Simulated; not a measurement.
# SbMo3: a trial structure relaxed, part 2 of 2

Aim: relax SbMo3 from this start, Cu3Au (L1_2) type (Pm-3m, No. 221), and see where it ends.

DFT PBE, scalar-relativistic, plane waves, PAW. Earlier steps stand in the parts before.

### Step 4. Full relaxation

The input, input.yaml:

```yaml
crystal:
  lattice:
    - [4.0706677857, 0.0, 0.0]
    - [0.0, 4.0706677857, 0.0]
    - [0.0, 0.0, 4.0706677857]
  atoms:
    - { symbol: Sb, position: [0.0, 0.0, 0.0] }
    - { symbol: Mo, position: [0.0, 0.5, 0.5] }
    - { symbol: Mo, position: [0.5, 0.0, 0.5] }
    - { symbol: Mo, position: [0.5, 0.5, 0.0] }
basis:
  ecutwfc: 420
kpoints:
  mp_grid: { grid: [12, 12, 12] }
hamiltonian:
  xc: pbe
scf:
  occupations: { method: gaussian, width: 0.1 }
output:
  forces: true
  stress: true
  eigenvalues: true
  write_density: true
  write_potential: true
  elf: true
  volumetric_format: npy
relax:
  adjacent_minimum: "off"
  f_tol: 0.01
  max_steps: 80
  cell: { stress_tol: 0.05 }
```

On the command line:

```console
$ dft run input.yaml --threads 1 --pin off --max-ram 2560MiB --backend cpu --events-out ev --progress --plain --runs-dir out
```

Standard output:

```text
Warning: RAYON_NUM_THREADS=1 ignored (pool sized by the plan → 1); use --threads N
Engine: dft, aarch64-unknown-linux-gnu
Pseudopotentials: kind: paw
Pseudopotential: Sb, paw, valence charge 15, recommended cutoff 420 eV (normal), Sb.paw
Pseudopotential: Mo, paw, valence charge 14, recommended cutoff 420 eV (normal), Mo.paw
Functional definition: PBE
  parameter kappa = 0.804
  parameter beta = 0.06672455060314922
  exchange = pbe_x(kappa = kappa, mu = beta*pi^2/3)
  correlation = pbe_c(beta = beta)
Crystal: 4 atoms, lattice volume = 67.452 Å³
Basis set: ecut = 420 eV, 1357 PW (Γ), exchange–correlation on 60×60×60 points (8 copies of the dense FFT grid, shifted against one another)
Bands: 35, of which v1, the nominal top of the filled ones, is band 29 counted from 1 (28 counted from 0)
Symmetry: 48 space group operations
Space group: Pm-3m (ITA 221), of the structure as read, at distance tolerance 4.1e-5 Å
k-points: 84 of 1728
Non-local potential: Sb, projectors of the file, l = 0: 2, l = 1: 2, l = 2: 2, l = 3: 2
Non-local potential: Mo, projectors of the file, l = 0: 3, l = 1: 2, l = 2: 2, l = 3: 1
PAW form: soft (Blöchl's): semilocal exchange-correlation on the pseudo side does not see the compensation charge
PAW one-centre angular grid: Sb, 590 points (default); XC on 64 Gauss nodes
PAW one-centre angular grid: Mo, 590 points (default); XC on 64 Gauss nodes
Initial density: superposition of atomic densities (neutral atoms: chi_scale 0, normalization atom), corrected by the library's trained network
Initial wavefunctions: pseudopotential atomic-orbital guess
Functional: x = pbe(κ = 0.804, μ = 0.2195149727645171), c = pbe(β = 0.06672455060314922)
SCF iter   1: F=—  HF=-21350.874211 eV  |F-HF|=—  |Δ(HF+E_count)|=         —  Δρ=4.66e-3  dr2=1.54e-2  ethr=1.77e-3  ⟨swp⟩=5.8  Hψ=11115  notcnv=0
preconditioner: auto → Kerker (q_TF=auto, 2.653 Å⁻¹)  [metal: Δε(μ)=0.010 eV  Ē_g=5.067 eV  σ=0.100 eV  W_gap=0.05  n_scr=18 (ndim 8)  ℏωp=21.7 eV  f_vac=0.000  D(μ)=6.08/eV (n_scr^D=80)]
SCF iter   2: F=—  HF=-21350.873123 eV  |F-HF|=—  |Δ(HF+E_count)|=   1.09e-3  Δρ=2.45e-3  dr2=4.72e-3  ethr=2.70e-5  ⟨swp⟩=1.7  Hψ=3783  notcnv=0  defer=2
SCF iter   3: F=—  HF=-21350.872563 eV  |F-HF|=—  |Δ(HF+E_count)|=   5.60e-4  Δρ=3.60e-4  dr2=1.04e-4  ethr=8.29e-6  ⟨swp⟩=2.0  Hψ=3834  notcnv=0  defer=3
SCF iter   4: F=—  HF=-21350.872544 eV  |F-HF|=—  |Δ(HF+E_count)|=   1.86e-5  Δρ=6.61e-5  dr2=4.28e-6  ethr=1.82e-7  ⟨swp⟩=2.2  Hψ=4126  notcnv=0  defer=3
SCF iter   5: F=—  HF=-21350.872544 eV  |F-HF|=—  |Δ(HF+E_count)|=   3.37e-7  Δρ=1.81e-5  dr2=1.63e-7  ethr=7.51e-9  ⟨swp⟩=2.1  Hψ=4189  notcnv=0  defer=3
SCF iter   6: F=-21350.872544 eV  HF=-21350.872544 eV  |F-HF|=6.93e-9  |Δ(HF+E_count)|=   3.89e-8  Δρ=4.69e-6  dr2=1.13e-8  ethr=1.75e-10  ⟨swp⟩=10.3  Hψ=17936  notcnv=0
SCF 1 converged in 6 iterations: F = -21350.872544 eV  dr2 = 1.13e-8
relax step   1: F+E_penalty+E_count = -21350.87254400 eV  Δ(F+E_penalty+E_count) = +0.000e0 eV  max|allowed force component| = 4.174e-29 eV/Å  Δτ_max = 0.0000 Å  P = +0.915 GPa  Ω = 67.452 Å³  (6 SCF iters, dr2 threshold 1.00e-7 eV, accepted)
Crystal: 4 atoms, lattice volume = 68.570 Å³
Initial density: handed on by an earlier stage of this run
Initial wavefunctions: those handed on with the density
iter 1 solved again at ethr=3.65e-7 eV; its pass at ethr=3.10e-3 eV (dr2=2.08e-4 eV) is discarded
SCF iter   1: F=—  HF=-21350.866731 eV  |F-HF|=—  |Δ(HF+E_count)|=         —  Δρ=7.36e-4  dr2=2.15e-4  ethr=3.65e-7  ⟨swp⟩=2.2  Hψ=17060  notcnv=0
preconditioner: auto → Kerker (q_TF=auto, 2.646 Å⁻¹)  [metal: Δε(μ)=0.012 eV  Ē_g=4.998 eV  σ=0.100 eV  W_gap=0.07  n_scr=18 (ndim 8)  ℏωp=21.5 eV  f_vac=0.000  D(μ)=6.13/eV (n_scr^D=80)]
SCF iter   2: F=—  HF=-21350.866762 eV  |F-HF|=—  |Δ(HF+E_count)|=   3.16e-5  Δρ=4.56e-4  dr2=9.03e-5  ethr=3.65e-7  ⟨swp⟩=1.0  Hψ=2940  notcnv=0
SCF iter   3: F=—  HF=-21350.866772 eV  |F-HF|=—  |Δ(HF+E_count)|=   9.30e-6  Δρ=4.61e-5  dr2=1.65e-6  ethr=1.59e-7  ⟨swp⟩=2.3  Hψ=3793  notcnv=0
iter 4 did not close the SCF: its close was put off for the readings that it lacked (scf_convergence_deferred on its scf_iter line)
SCF iter   4: F=-21350.866771 eV  HF=-21350.866771 eV  |F-HF|=4.31e-8  |Δ(HF+E_count)|=   3.07e-7  Δρ=9.63e-6  dr2=7.98e-8  ethr=2.90e-9  ⟨swp⟩=2.0  Hψ=3854  notcnv=0
iter 5 did not close the SCF: its close was put off for the readings that it lacked (scf_convergence_deferred on its scf_iter line)
SCF iter   5: F=-21350.866771 eV  HF=-21350.866771 eV  |F-HF|=4.62e-9  |Δ(HF+E_count)|=   1.17e-8  Δρ=3.23e-6  dr2=9.51e-9  ethr=1.40e-10  ⟨swp⟩=2.1  Hψ=3773  notcnv=0
SCF iter   6: F=-21350.866771 eV  HF=-21350.866771 eV  |F-HF|=5.09e-11  |Δ(HF+E_count)|=   1.40e-9  Δρ=3.80e-7  dr2=1.27e-10  ethr=1.67e-11  ⟨swp⟩=5.2  Hψ=15296  notcnv=0
SCF 2 converged in 6 iterations: F = -21350.866771 eV  dr2 = 1.27e-10
relax step   2: F+E_penalty+E_count = -21350.86677128 eV  Δ(F+E_penalty+E_count) = +5.773e-3 eV  max|allowed force component| = 9.664e-30 eV/Å  Δτ_max = 0.0000 Å  P = -2.419 GPa  Ω = 68.570 Å³  energy of the carried Pulay correction = -3.521e-4 eV  (6 SCF iters, dr2 threshold 4.00e-7 eV, rejected (line search))
Crystal: 4 atoms, lattice volume = 67.756 Å³
iter 1 solved again at ethr=1.93e-7 eV; its pass at ethr=3.10e-3 eV (dr2=1.10e-4 eV) is discarded
SCF iter   1: F=—  HF=-21350.873272 eV  |F-HF|=—  |Δ(HF+E_count)|=         —  Δρ=5.36e-4  dr2=1.13e-4  ethr=1.93e-7  ⟨swp⟩=2.4  Hψ=16604  notcnv=0
preconditioner: auto → Kerker (q_TF=auto, 2.651 Å⁻¹)  [metal: Δε(μ)=0.013 eV  Ē_g=5.063 eV  σ=0.100 eV  W_gap=0.07  n_scr=18 (ndim 8)  ℏωp=21.6 eV  f_vac=0.000  D(μ)=6.05/eV (n_scr^D=80)]
SCF iter   2: F=—  HF=-21350.873290 eV  |F-HF|=—  |Δ(HF+E_count)|=   1.80e-5  Δρ=3.33e-4  dr2=4.75e-5  ethr=1.93e-7  ⟨swp⟩=1.0  Hψ=2940  notcnv=0
SCF iter   3: F=—  HF=-21350.873294 eV  |F-HF|=—  |Δ(HF+E_count)|=   4.54e-6  Δρ=3.23e-5  dr2=7.79e-7  ethr=8.34e-8  ⟨swp⟩=2.3  Hψ=3829  notcnv=0
SCF iter   4: F=—  HF=-21350.873292 eV  |F-HF|=—  |Δ(HF+E_count)|=   2.41e-6  Δρ=6.32e-6  dr2=3.19e-8  ethr=1.37e-9  ⟨swp⟩=2.0  Hψ=3823  notcnv=0
SCF iter   5: F=—  HF=-21350.873292 eV  |F-HF|=—  |Δ(HF+E_count)|=   4.31e-9  Δρ=1.95e-6  dr2=3.45e-9  ethr=5.61e-11  ⟨swp⟩=2.1  Hψ=3990  notcnv=0
SCF iter   6: F=—  HF=-21350.873292 eV  |F-HF|=—  |Δ(HF+E_count)|=  5.09e-10  Δρ=2.60e-7  dr2=5.25e-11  ethr=6.04e-12  ⟨swp⟩=2.0  Hψ=3820  notcnv=0
SCF iter   7: F=-21350.873292 eV  HF=-21350.873292 eV  |F-HF|=7.28e-12  |Δ(HF+E_count)|=  7.28e-12  Δρ=9.91e-8  dr2=6.88e-12  ethr=1.00e-12  ⟨swp⟩=5.9  Hψ=11871  notcnv=0
SCF 3 converged in 7 iterations: F = -21350.873292 eV  dr2 = 6.88e-12
relax step   3: F+E_penalty+E_count = -21350.87329207 eV  Δ(F+E_penalty+E_count) = -7.481e-4 eV  max|allowed force component| = 3.287e-29 eV/Å  Δτ_max = 0.0000 Å  P = -0.019 GPa  Ω = 67.756 Å³  energy of the carried Pulay correction = -9.609e-5 eV  (7 SCF iters, accepted)
Initial wavefunctions: pseudopotential atomic-orbital guess (no wavefunctions were taken with the density)
iter 1 solved again at ethr=5.29e-8 eV; its pass at ethr=3.10e-3 eV (dr2=3.01e-5 eV) is discarded
SCF iter   1: F=—  HF=-21350.873386 eV  |F-HF|=—  |Δ(HF+E_count)|=         —  Δρ=8.15e-6  dr2=6.85e-9  ethr=5.29e-8  ⟨swp⟩=3.9  Hψ=18566  notcnv=0
preconditioner: auto → Kerker (q_TF=auto, 2.651 Å⁻¹)  [metal: Δε(μ)=0.012 eV  Ē_g=5.062 eV  σ=0.100 eV  W_gap=0.07  n_scr=18 (ndim 8)  ℏωp=21.6 eV  f_vac=0.000  D(μ)=6.04/eV (n_scr^D=80)]
SCF iter   2: F=—  HF=-21350.873386 eV  |F-HF|=—  |Δ(HF+E_count)|=   8.59e-8  Δρ=4.33e-6  dr2=1.63e-9  ethr=1.20e-11  ⟨swp⟩=2.9  Hψ=5889  notcnv=0
SCF iter   3: F=—  HF=-21350.873386 eV  |F-HF|=—  |Δ(HF+E_count)|=   1.61e-9  Δρ=5.93e-7  dr2=4.97e-11  ethr=2.85e-12  ⟨swp⟩=2.1  Hψ=5264  notcnv=0
iter 4 did not close the SCF: its close was put off for the readings that it lacked (scf_convergence_deferred on its scf_iter line)
SCF iter   4: F=-21350.873386 eV  HF=-21350.873386 eV  |F-HF|=3.64e-12  |Δ(HF+E_count)|=  3.64e-11  Δρ=9.20e-8  dr2=4.15e-12  ethr=1.00e-12  ⟨swp⟩=1.0  Hψ=2940  notcnv=0
iter 5 did not close the SCF: its close was put off for the readings that it lacked (scf_convergence_deferred on its scf_iter line)
SCF iter   5: F=-21350.873386 eV  HF=-21350.873386 eV  |F-HF|=7.28e-12  |Δ(HF+E_count)|=    0.00e0  Δρ=1.89e-8  dr2=1.90e-13  ethr=1.00e-12  ⟨swp⟩=1.0  Hψ=2940  notcnv=0
iter 6 did not close the SCF: its close was put off for the readings that it lacked (scf_convergence_deferred on its scf_iter line)
SCF iter   6: F=-21350.873386 eV  HF=-21350.873386 eV  |F-HF|=0.00e0  |Δ(HF+E_count)|=    0.00e0  Δρ=4.76e-9  dr2=3.11e-14  ethr=1.00e-12  ⟨swp⟩=1.0  Hψ=2940  notcnv=0
iter 7 did not close the SCF: its close was put off for the readings that it lacked (scf_convergence_deferred on its scf_iter line)
SCF iter   7: F=-21350.873386 eV  HF=-21350.873386 eV  |F-HF|=7.28e-12  |Δ(HF+E_count)|=  3.64e-12  Δρ=1.89e-9  dr2=2.19e-15  ethr=1.00e-12  ⟨swp⟩=1.0  Hψ=2940  notcnv=0
SCF iter   8: F=-21350.873386 eV  HF=-21350.873386 eV  |F-HF|=0.00e0  |Δ(HF+E_count)|=  3.64e-12  Δρ=6.53e-10  dr2=1.80e-16  ethr=1.00e-12  ⟨swp⟩=2.7  Hψ=7260  notcnv=0
SCF 4 converged in 8 iterations: F = -21350.873386 eV  dr2 = 1.80e-16
relax step   4: F+E_penalty+E_count = -21350.87338596 eV  Δ(F+E_penalty+E_count) = -9.389e-5 eV  max|allowed force component| = 3.550e-29 eV/Å  Δτ_max = 0.0000 Å  P = -0.020 GPa  Ω = 67.756 Å³  stress off target by 2.00e-2 GPa  SCF on the basis re-selected at this cell (its energy is not comparable with the rows above)  (8 SCF iters)
basis re-selected at this cell: Δ(F+E_penalty+E_count) = -9.389e-5 eV, ΔP = -0.001 GPa vs the last step (what re-selecting the basis moved, of the pressure what is left beyond the Pulay correction that the steps carried, after the strain that the cell walked since its last selection, with what the two solves' SCF thresholds leave and, on support functions, any second-order correction that the steps lacked; it is no measure of the basis error at this ecutwfc). This SCF's stress stands 2.00e-2 GPa from its target on what of the cell is left free (relax.cell.stress_tol is 5.00e-2 GPa) and its largest allowed force component is 3.55e-29 eV/Å (relax.f_tol is 1.00e-2 eV/Å): within both
SCF converged after 8 iterations
Free energy (F): -21350.873386 eV
Harris-Foulkes:  -21350.873386 eV  (|F-HF|=0.00e0)
Internal energy: -21350.843167 eV  (E = F + TS)
E sigma→0 (E₀):  -21350.858276 eV
Entropy (-TS):   -0.030219 eV (-7.555 meV/atom)
Fermi energy:    19.876835 eV
--- Per-component energies (eV) ---
  E_band       = -252.316728
  E_kinetic    = 1535.213906
  E_local      = -3593.531316  (includes V_loc(G=0)·N_el)
  E_nonlocal   = 797.593241
  E_hartree    = 1363.878171
  E_xc         = -689.502134
  E_vxc        = -784.372018  (∫ρ·V_xc dr)
  E_paw        = -14184.584492  (= ΣΔE_a)
  E_vpaw       = -934.977006  (= ΣTr[D̂ρ^β])
  E_aug_tail   = 0.000123  (compensation charges beyond the density's cutoff)
  E_ewald      = -6579.910666
  E_smearing   = -0.030219  (= −TS)
  E_closure    = 0.000000  (closes the sum)
  Σ components = -21350.873386   (vs F -21350.873386, Δ=0.00e0)
--- Forces (eV/Å), atoms counted from 1 ---
  atom   1  Sb     0.00000000     0.00000000    -0.00000000
  atom   2  Mo     0.00000000    -0.00000000    -0.00000000
  atom   3  Mo    -0.00000000     0.00000000    -0.00000000
  atom   4  Mo    -0.00000000    -0.00000000     0.00000000
  max |Σ_I F_I| component: 6.00e-29 eV/Å
--- Stress (GPa, compression-positive) ---
       -0.020014      -0.000000      -0.000000
       -0.000000      -0.020014       0.000000
       -0.000000       0.000000      -0.020014
  P = ⅓ Tr σ = -0.0200 GPa (-0.200 kbar)
--- Band table (eV; the first three rows and the last of 84) ---
  k-point 0: bands = ["-41.3708", "-41.1901", "-41.1901", "-15.7557", "-15.7557", "-15.7557", "-15.3474", "-15.3474", "-15.3474", "-14.9906", "-14.9906", "-14.9906", "-9.8796", "-9.8796", "-9.8796", "-9.8763", "-9.8763", "7.4593", "14.3719", "15.5749", "15.5749", "15.9939", "15.9939", "15.9939", "17.7304", "17.7304", "17.7304", "19.7386", "19.7386", "19.7386", "21.7240", "21.7240", "22.6688", "22.7862", "23.5072"]
  k-point 1: bands = ["-41.3681", "-41.1929", "-41.1901", "-15.7487", "-15.7487", "-15.7454", "-15.3502", "-15.3502", "-15.3490", "-15.0043", "-14.9960", "-14.9960", "-9.8795", "-9.8783", "-9.8783", "-9.8755", "-9.8754", "7.5215", "14.4327", "15.3929", "15.6533", "15.9481", "15.9481", "16.0228", "17.6900", "17.6900", "17.7063", "19.6713", "19.9415", "19.9415", "21.6359", "21.7211", "22.6703", "22.9000", "23.2915"]
  k-point 2: bands = ["-41.3601", "-41.2008", "-41.1900", "-15.7288", "-15.7288", "-15.7151", "-15.3584", "-15.3584", "-15.3533", "-15.0439", "-15.0108", "-15.0108", "-9.8795", "-9.8748", "-9.8748", "-9.8733", "-9.8728", "7.7014", "14.5355", "14.9629", "15.8123", "15.8123", "15.8828", "16.1063", "17.6740", "17.6740", "17.7310", "19.4857", "20.3956", "20.3956", "21.3609", "21.6963", "22.3504", "22.8351", "22.8351"]
  k-point 83: bands = ["-41.2492", "-41.2492", "-41.2492", "-15.9098", "-15.7580", "-15.7580", "-15.7580", "-15.0958", "-15.0958", "-15.0958", "-14.9570", "-14.9570", "-9.8808", "-9.8808", "-9.8808", "-9.8602", "-9.8602", "8.6793", "15.5945", "15.5945", "15.5945", "15.8549", "15.8549", "15.8549", "18.2554", "18.2554", "18.2554", "19.7043", "19.7043", "19.7043", "20.4301", "20.4301", "20.6540", "21.3628", "22.9103"]
--- Relaxed structure (3 steps of the walk, 2 accepted, 1 SCFs on fresh bases) ---
  F+E_penalty+E_count = -21350.87338596 eV   max|allowed force component| = 3.550e-29 eV/Å   (the final SCF, on the basis selected at the relaxed cell)
  cell:  # Å, volume = 67.7556 Å³
    - [4.076758349173328, 9.62964972193618e-35, 3.209883240645393e-35]
    - [9.62964972193618e-35, 4.076758349173328, -1.6049416203226965e-35]
    - [0.0, 0.0, 4.076758349173328]
  atoms:
    - { symbol: Sb, position: [-1.927401627290854e-47, -1.0284625938865427e-47, 0.0] }
    - { symbol: Mo, position: [-3.182594578542282e-47, 0.49999999999999994, 0.49999999999999994] }
    - { symbol: Mo, position: [0.49999999999999994, 2.457607150929774e-47, 0.49999999999999994] }
    - { symbol: Mo, position: [0.49999999999999994, 0.49999999999999994, -3.3409558876152446e-52] }
```

Run time: 44 s. Hardware: 1 thread of Arm Neoverse V2, shared host; peak memory 0.45 GiB.

Step by step:

```csv
step,E - E(step 1) (eV/cell),largest force component (eV/Å),pressure (GPa),volume (Å³)
1,0.0000,0.0000,0.92,67.45
2,0.0058,0.0000,-2.42,68.57
3,-0.0007,0.0000,-0.02,67.76
4,-0.0008,0.0000,-0.02,67.76
```

Step 1 is the start. Step 4 repeats the geometry before it on a plane-wave basis chosen anew for that cell, so its energy need not be comparable with the rows above. Step 2 was tried and not accepted.

|  | before | after | change |
| --- | --- | --- | --- |
| a (Å) | 4.071 | 4.077 | +0.1 % |
| b (Å) | 4.071 | 4.077 | +0.1 % |
| c (Å) | 4.071 | 4.077 | +0.1 % |
| volume (Å³/atom) | 16.86 | 16.94 | +0.4 % |
| shortest distance (Å) | 2.878 | 2.883 | +0.1 % |
| space group (0.01 Å) | Pm-3m | Pm-3m | same |

Forces and stress were held to the start's 48 operations: a distortion of lower symmetry was not tested.

Density in a lattice plane of the grid's cell (edges 4.08 and 4.08 Å, at 0.000 of the third edge), which holds Sb and Mo.

Values in e/Å³, 12 rows by 12 columns:
```
11.83  6.20  1.48  0.46  0.25  0.18  0.17  0.18  0.25  0.46  1.48  6.20
 2.34  1.48  0.66  0.36  0.25  0.23  0.24  0.23  0.25  0.36  0.66  1.48
 0.52  0.46  0.36  0.29  0.31  0.49  0.64  0.49  0.31  0.29  0.36  0.46
 0.25  0.25  0.25  0.31  0.66  1.96  2.87  1.96  0.66  0.31  0.25  0.25
 0.17  0.18  0.23  0.49  1.96  5.00  6.14  5.00  1.96  0.49  0.23  0.18
 0.15  0.17  0.24  0.64  2.87  6.14  6.47  6.14  2.87  0.64  0.24  0.17
 0.17  0.18  0.23  0.49  1.96  5.00  6.14  5.00  1.96  0.49  0.23  0.18
 0.25  0.25  0.25  0.31  0.66  1.96  2.87  1.96  0.66  0.31  0.25  0.25
 0.52  0.46  0.36  0.29  0.31  0.49  0.64  0.49  0.31  0.29  0.36  0.46
 2.34  1.48  0.66  0.36  0.25  0.23  0.24  0.23  0.25  0.36  0.66  1.48
11.83  6.20  1.48  0.46  0.25  0.18  0.17  0.18  0.25  0.46  1.48  6.20
23.28 11.83  2.34  0.52  0.25  0.17  0.15  0.17  0.25  0.52  2.34 11.83
```
Columns run along the first of these edges and rows up along the second, over one cell in 12 and 12 even steps from the bottom left corner. Atoms in the plane (fractional): Sb at (1.00, 1.00), Mo at (0.50, 0.50).

ELF in the same plane.

Values, 12 rows by 12 columns:
```
0.01 0.05 0.24 0.36 0.40 0.28 0.23 0.28 0.40 0.36 0.24 0.05
0.18 0.24 0.33 0.40 0.31 0.21 0.20 0.21 0.31 0.40 0.33 0.24
0.33 0.36 0.40 0.31 0.15 0.21 0.29 0.21 0.15 0.31 0.40 0.36
0.40 0.40 0.31 0.15 0.20 0.56 0.71 0.56 0.20 0.15 0.31 0.40
0.28 0.28 0.21 0.21 0.56 0.69 0.63 0.69 0.56 0.21 0.21 0.28
0.23 0.23 0.20 0.29 0.71 0.63 0.34 0.63 0.71 0.29 0.20 0.23
0.28 0.28 0.21 0.21 0.56 0.69 0.63 0.69 0.56 0.21 0.21 0.28
0.40 0.40 0.31 0.15 0.20 0.56 0.71 0.56 0.20 0.15 0.31 0.40
0.33 0.36 0.40 0.31 0.15 0.21 0.29 0.21 0.15 0.31 0.40 0.36
0.18 0.24 0.33 0.40 0.31 0.21 0.20 0.21 0.31 0.40 0.33 0.24
0.01 0.05 0.24 0.36 0.40 0.28 0.23 0.28 0.40 0.36 0.24 0.05
0.00 0.01 0.18 0.33 0.40 0.28 0.23 0.28 0.40 0.33 0.18 0.01
```
Columns run along the first of these edges and rows up along the second, over one cell in 12 and 12 even steps from the bottom left corner. Atoms in the plane (fractional): Sb at (1.00, 1.00), Mo at (0.50, 0.50).

Both are smooth fields of the valence electrons: close to the nuclei they are not physical.

Outside the cores ELF peaks at 0.54 beside Sb, off the lines to its neighbours, 1.3 Å from Sb.

### Step 5. Results

What follows sums up all 2 parts. Changes of volume or cell count from the first structure of part 1.

Formation energies count from the elements, computed with the same settings in runs not shown here.

| quantity | value |
| --- | --- |
| cell | a = 4.077 Å, b = 4.077 Å, c = 4.077 Å, α = 90.00°, β = 90.00°, γ = 90.00° |
| space group | Pm-3m (No. 221) |
| volume | 16.94 Å³/atom |
| gap on the mesh | none (metal) |
| formation energy from the elements | +0.425 eV/atom |

What this shows: The space group stayed Pm-3m, and from the first guess the volume went from 17.60 to 16.94 Å³/atom. The formation energy of +0.42 eV/atom is positive, so the elements lie lower than this structure; another structure of the compound can lie lower. Spin-orbit coupling is left out for Sb.
